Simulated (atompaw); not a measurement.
**Pseudopotential generation for Nd: PAW (atompaw), LDA (PW92)**

Task: generate the file, and judge it by its logarithmic derivatives, its ghosts and its cutoff.

Method: atompaw 4.2.0.5, LDA (PW92), scalar-relativistic.

**1. The design**

The settings as typed:

| Item | Value |
| --- | --- |
| element | neodymium (Nd, Z = 60) |
| type | PAW |
| frozen core | [Kr] |
| valence charge | 24 |
| reference configuration | 4d10 4f4 5s2 5p6 5d0 6s2 6p0 |
| partial waves | 5s (bound): rc 2.35 bohr; 6s (bound): rc 2.45 bohr; 5p (bound): rc 2.20 bohr; 6p (bound, empty): rc 2.45 bohr; 4d (bound): rc 1.05 bohr; 5d (bound, empty): rc 1.20 bohr; 4f (bound): rc 1.80 bohr; 4f channel at 0.25 Ry: rc 1.80 bohr |
| local potential | bessel scheme, radius 2.35 bohr |
| core correction | smooth core density matched at 2.05 bohr |
| augmentation charge | sinc compensation charge, radius 2.10 bohr; PAW radius 2.45 bohr; waves and projectors: custom rrkj gramschmidtortho |

An earlier all-electron run gives the scale for the radii.

All-electron outer shells of the reference configuration (LDA (PW92), scalar-relativistic, ld1.x):

| shell | level (eV) | outermost node (bohr) | outermost maximum (bohr) |
| --- | --- | --- | --- |
| 4s | -302.05 | 0.31 | 0.57 |
| 4p | -225.46 | 0.32 | 0.59 |
| 4d | -116.56 | 0.29 | 0.62 |
| 5s | -40.58 | 0.72 | 1.32 |
| 5p | -22.16 | 0.77 | 1.50 |
| 6s | -3.63 | 1.77 | 3.74 |
| 5d | -2.06 | 0.88 | 2.27 |
| 4f | -1.94 | – | 0.67 |
| 6p | -1.28 | 2.13 | 5.04 |

**2. The generation run**

Nd.input reads:

```
Nd 60
LDA-PW scalarrelativistic loggrid 2001 logderivrange -11 5 401
6 6 5 4 0 0
6 1 0
5 2 0
4 3 4
0 0 0
c
c
c
c
v
v
c
c
c
v
v
c
v
v
v
3
2.45 2.10 2.35 2.05
n
n
n
y
0.25
n
custom rrkj gramschmidtortho sinc
bessel
2.35
2.45
2.20
2.45
1.05
1.20
1.80
1.80
PWSCFOUT
UPFDX 0.0125d0 UPFXMIN -7.d0 UPFZMESH 60.d0
END
```

The run is started by

```sh
atompaw < Nd.input > Nd.log
```

What the program wrote to the file Nd (summary file):

```text
 Completed calculations for Nd (AE)

 Exchange-correlation type: LDA, Perdew-Wang correlation

 Radial integration grid is logarithmic 
 r0 =   1.1230283E-04 h =   6.7381698E-03   n =      2001 rmax =   8.0000000E+01

 Scalar relativistic calculation

 AEatom converged in 195 iterations
   nz     =  60.00
   delta  =       2.270069941896E-15

 All Electron Orbital energies:         
  n  l      occupancy      energy
  1  0      2.0000000E+00 -3.1869330E+03
  2  0      2.0000000E+00 -5.1554243E+02
  3  0      2.0000000E+00 -1.1180962E+02
  4  0      2.0000000E+00 -2.2200637E+01
  5  0      2.0000000E+00 -2.9824245E+00
  6  0      2.0000000E+00 -2.6716252E-01
  2  1      6.0000000E+00 -4.6107997E+02
  3  1      6.0000000E+00 -9.4633010E+01
  4  1      6.0000000E+00 -1.6570788E+01
  5  1      6.0000000E+00 -1.6290843E+00
  6  1      0.0000000E+00 -9.3903248E-02
  3  2      1.0000000E+01 -7.0745600E+01
  4  2      1.0000000E+01 -8.5672586E+00
  5  2      0.0000000E+00 -1.5114910E-01
  4  3      4.0000000E+00 -1.4263501E-01

 Total energy
   Total                    :   -19234.19563718449717

 ---
 Completed calculations for Nd (SC)

 Exchange-correlation type: LDA, Perdew-Wang correlation

 Radial integration grid is logarithmic 
 r0 =   1.1230283E-04 h =   6.7381698E-03   n =      2001 rmax =   8.0000000E+01

 Scalar relativistic calculation

 SCatom converged in   4 iterations
   nz     =  60.00
   delta  =       7.149471002372E-15

 Valence Electron Orbital energies:         
  n  l      occupancy      energy
   5  0      2.0000000E+00 -2.9824245E+00
   6  0      2.0000000E+00 -2.6716252E-01
   5  1      6.0000000E+00 -1.6290843E+00
   6  1      0.0000000E+00 -9.3903249E-02
   4  2      1.0000000E+01 -8.5672586E+00
   5  2      0.0000000E+00 -1.5114910E-01
   4  3      4.0000000E+00 -1.4263502E-01

 Total energy
   Total                    :   -19234.19563717440906
   Valence                  :     -894.38403476406324

 PAW parameters: 
       lmax =            3
         rc =    2.4555445130833626     
        irc =         1484
   rc_shape =    2.1029959333028225     
    rc_vloc =    2.3582448358957802     
    rc_core =    2.0609094442760920     
   Vloc: truncated form - Vps(r)=A.sin(qr)/r for r<rc
   Projector type: RRKJ pseudization + Gram-Schmidt ortho.
   Sinc^2 compensation charge shape zeroed at   2.1030E+00

 Number of basis functions     8
 No.   n  nodes  l      Energy         Cp coeff         Occ
  1    5    4    0   -0.2982424E+01  0.1000000E+01  0.2000000E+01
  2    6    5    0   -0.2671625E+00 -0.1500621E+01  0.2000000E+01
  3    5    3    1   -0.1629084E+01  0.1000000E+01  0.6000000E+01
  4    6    4    1   -0.9390325E-01  0.2748012E+00  0.0000000E+00
  5    4    1    2   -0.8567259E+01  0.1000000E+01  0.1000000E+02
  6    5    2    2   -0.1511491E+00  0.4402270E+00  0.0000000E+00
  7    4    0    3   -0.1426350E+00  0.1000000E+01  0.4000000E+01
  8  999    1    3    0.2500000E+00  0.2775651E-01  0.0000000E+00

 Eigenvalues of overlap operator (in the basis of projectors):
    1        1.34160464E-01
    2        3.90792319E-01
    3        4.84946078E-01
    4        6.46969562E-01
    5        6.10348996E+00
    6        2.00722694E+01
    7        2.45397942E+01
    8        3.19641152E+01

 Orbital leakage outside PAW augmentation regions
   orb  is_core?  %out_of_sphere
   1 0    T           0.00
   2 0    T           0.00
   3 0    T           0.00
   4 0    T           0.00
   5 0    F           3.94
   6 0    F          92.99
   2 1    T           0.00
   3 1    T           0.00
   4 1    T           0.00
   5 1    F          12.04
   6 1    F          97.12
   3 2    T           0.00
   4 2    F           0.00
   5 2    F          64.85
   4 3    F           5.51

 Summary of PAW energies
   Total valence energy     :   -894.38403835955728
   Smooth energy            :    209.97122183850615
   One center               :  -1104.35526019806343
   Smooth kinetic           :    178.50662026467072
   Vloc energy              :     54.03509184312271
   Smooth exch-corr         :    -31.77796204720965
   One-center xc            :   -398.64810384830167
```

Wall time 90 s (1 thread of Intel Xeon 6975P-C, shared host).

All-electron and pseudo partial waves u(r) = r·R(r), from the program's wave files:

```tsv
r (bohr)	5d AE	5d PS
0.094	-0.1104	0.0112
0.188	-0.1360	0.0806
0.283	-0.0008	0.2284
0.377	0.1429	0.4146
0.471	0.2232	0.5677
0.565	0.2334	0.6205
0.660	0.1911	0.5465
0.754	0.1184	0.3765
0.848	0.0317	0.1729
0.942	-0.0580	-0.0059
1.037	-0.1452	-0.1357
1.131	-0.2240	-0.2238
1.225	-0.2939	-0.2939
1.319	-0.3544	-0.3544
1.413	-0.4056	-0.4056
1.508	-0.4485	-0.4485
1.602	-0.4831	-0.4831
1.696	-0.5106	-0.5106
1.790	-0.5320	-0.5320
1.885	-0.5481	-0.5481
1.979	-0.5594	-0.5594
2.073	-0.5668	-0.5668
2.167	-0.5708	-0.5708
2.262	-0.5720	-0.5720
2.356	-0.5708	-0.5708
2.450	-0.5675	-0.5675
```

**3. Does it scatter like the atom?**

Taken from the files of the generation run. The phase is arctan(r·u′/u) with u = r·R, unwrapped, with energies in Ry. A pole is an energy at which the radial function vanishes at the test radius. The pseudo phase is shifted by a multiple of π to meet the all-electron one at the reference energy. Levels narrower than the energy grid can be missing from the poles. The last column is the largest difference on the grid between −1 and +1 Ry.

```tsv
channel	radius (bohr)	reference (Ry)	poles AE	poles PS	window around the reference with phases within 0.05 rad (Ry)	largest difference near zero (rad)
s	2.46	-0.27	-2.62	-2.63, 4.10	below 1.2	0.027
p	2.46	-0.09	-0.92	-0.92	below 2.4	0.001
d	2.46	-0.15	-8.58, 1.73	-8.58, 1.80	below 3.8	0.005
f	2.46	-0.14	0.00	0.00	below 2.2	0.001
```

Phases (rad) along the scan:

```tsv
E (Ry)	s AE	s PS	f AE	f PS
-11.00	1.437	1.437	1.452	1.452
-10.52	1.434	1.433	1.449	1.449
-10.04	1.430	1.429	1.446	1.446
-9.56	1.425	1.424	1.443	1.444
-9.08	1.420	1.419	1.440	1.440
-8.60	1.415	1.414	1.437	1.437
-8.12	1.409	1.408	1.433	1.433
-7.64	1.402	1.401	1.429	1.430
-7.16	1.393	1.392	1.425	1.425
-6.68	1.384	1.383	1.420	1.421
-6.20	1.372	1.371	1.415	1.415
-5.72	1.357	1.356	1.409	1.410
-5.24	1.337	1.336	1.403	1.403
-4.76	1.308	1.306	1.396	1.396
-4.28	1.258	1.256	1.387	1.388
-3.80	1.139	1.137	1.378	1.378
-3.32	0.346	0.341	1.366	1.366
-2.84	-1.450	-1.450	1.352	1.353
-2.36	-1.647	-1.648	1.335	1.335
-1.88	-1.724	-1.725	1.311	1.312
-1.40	-1.779	-1.780	1.278	1.278
-0.92	-1.833	-1.833	1.217	1.217
-0.44	-1.898	-1.898	0.996	0.996
0.04	-1.991	-1.992	-1.623	-1.623
0.52	-2.147	-2.151	-1.859	-1.859
1.00	-2.463	-2.490	-1.993	-1.992
1.48	-3.131	-3.246	-2.192	-2.188
1.96	-3.869	-4.003	-2.638	-2.614
2.44	-4.238	-4.344	-3.543	-3.476
2.92	-4.413	-4.507	-4.169	-4.118
3.40	-4.511	-4.607	-4.423	-4.386
3.88	-4.574	-4.681	-4.549	-4.517
4.36	-4.619	-4.750	-4.626	-4.594
4.84	-4.653	-4.832	-4.680	-4.646
```

**4. Plane-wave convergence, by spherical Bessel functions**

This step uses the generator's waves and projectors in a separate script. Basis: spherical Bessel functions vanishing at 20 bohr, q² up to the cutoff; potential fixed at the reference.

All-electron valence levels (Ry): 5s -2.9824, 6s -0.2672, 5p -1.6291, 6p -0.0939, 4d -8.5673, 5d -0.1511, 4f -0.1426. The lowest levels of each channel (Ry) by cutoff; the last column sums, over occupied levels, occupation times the distance from the level at 400 Ry. A positive value at high cutoff is not a bound level.

```tsv
cutoff (Ry)	s #1	s #2	p #1	p #2	d #1	d #2	f #1	Σ f·Δε (mRy)
8	-2.9785	-0.2553	-1.5862	-0.0842	-1.1143	0.0192	0.0916	75755.7
21	-2.9824	-0.2671	-1.6288	-0.0938	-5.8845	-0.0080	0.0904	27762.4
50	-2.9824	-0.2672	-1.6291	-0.0939	-8.2681	-0.0225	-0.1419	2994.9
90	-2.9824	-0.2672	-1.6291	-0.0939	-8.5577	-0.0992	-0.1426	96.5
160	-2.9824	-0.2672	-1.6291	-0.0939	-8.5668	-0.1502	-0.1426	5.2
180	-2.9824	-0.2672	-1.6291	-0.0939	-8.5670	-0.1508	-0.1426	3.0
260	-2.9824	-0.2672	-1.6291	-0.0939	-8.5672	-0.1511	-0.1426	0.5
350	-2.9824	-0.2672	-1.6291	-0.0939	-8.5673	-0.1511	-0.1426	0.0
400	-2.9824	-0.2672	-1.6291	-0.0939	-8.5673	-0.1511	-0.1426	0.0
```

The sum stays within 10 mRy from 160 Ry and within 1 mRy from 260 Ry. The sum leaves out empty levels, which can need more. Ghost test: no level below the all-electron spectrum of its channel (s, p, d, f tested).

**5. Outcome**

| quantity | value |
| --- | --- |
| cutoffs for 10 and 1 mRy, occupied levels | 160 Ry and 260 Ry |
| bound ghosts | none found |
| largest phase difference near zero energy, channels read | 0.027 rad |
| lowest eigenvalue of the overlap (Bessel basis) | 0.125 (s) |
| share of valence orbitals outside the PAW sphere | 5s 4 %, 6s 93 %, 5p 12 %, 6p 97 %, 4d 0 %, 5d 65 %, 4f 6 % |
| UPF file | written |

In words: By its cutoff, 160 Ry for the looser tolerance, it is very hard. The slowest occupied level is 4d: taken alone it needs 160 Ry to come within 1 mRy, against 45 Ry for 4f. No bound ghost shows below the valence levels. Near zero energy the phases of the channels with partial waves agree within 0.027 rad.
